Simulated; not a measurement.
# MnCl2: the cost of one run

Method: DFT PBE, scalar-relativistic, plane waves, PAW.

### 1 Starting point

It takes space group R3m (No. 160, trigonal). The conventional cell has a = 3.407 Å, b = 3.407 Å, c = 19.785 Å, α = 90.00°, β = 90.00°, γ = 120.00°. Around Mn (site symmetry 3m) lie 6 Cl at 2.55 Å. Cl (site symmetry 3m) has 3 Mn at 2.55 Å as nearest neighbours.

Structure file:

```cif
data_structure
_symmetry_space_group_name_H-M 'P 1'
_symmetry_Int_Tables_number 1
_cell_length_a 6.8819
_cell_length_b 6.8819
_cell_length_c 6.8819
_cell_angle_alpha 28.660
_cell_angle_beta 28.660
_cell_angle_gamma 28.660
_cell_volume 66.28
loop_
_atom_site_label
_atom_site_type_symbol
_atom_site_fract_x
_atom_site_fract_y
_atom_site_fract_z
_atom_site_occupancy
Mn1 Mn 0.00000 0.00000 0.00000 1
Cl1 Cl 0.74840 0.74840 0.74840 1
Cl2 Cl 0.58490 0.58490 0.58490 1
```

(A quick probe on a coarse mesh, which set the mesh and smearing, is not shown.)

### 3 Relaxing cell and atoms

input.yaml

```yaml
crystal:
  lattice:
    - [1.703293196, 0.9833967852, 6.5948934384]
    - [-1.703293196, 0.9833967852, 6.5948934384]
    - [0.0, -1.9667935704, 6.5948934384]
  atoms:
    - { symbol: Mn, position: [0.0, 0.0, 0.0], spin: 4.75 }
    - { symbol: Cl, position: [0.7484, 0.7484, 0.7484], spin: 0.15 }
    - { symbol: Cl, position: [0.5849, 0.5849, 0.5849], spin: 0.15 }
basis:
  ecutwfc: 420
kpoints:
  mp_grid: { grid: [12, 12, 12] }
hamiltonian:
  xc: pbe
scf:
  occupations: { method: gaussian, width: 0.02 }
output:
  forces: true
  stress: true
  eigenvalues: true
  populations: true
magnetization:
  spin_polarized: true
relax:
  adjacent_minimum: "off"
  f_tol: 0.01
  max_steps: 80
  cell: { stress_tol: 0.05 }
```

On the command line:

```console
$ dft run input.yaml --threads 1 --pin off --max-ram 2560MiB --backend cpu --events-out ev --progress --plain --runs-dir out
```

Q: Estimate wall time and peak memory on 1 thread of Arm Neoverse V1, shared host.

About 11 min, with a peak of 0.89 GiB.
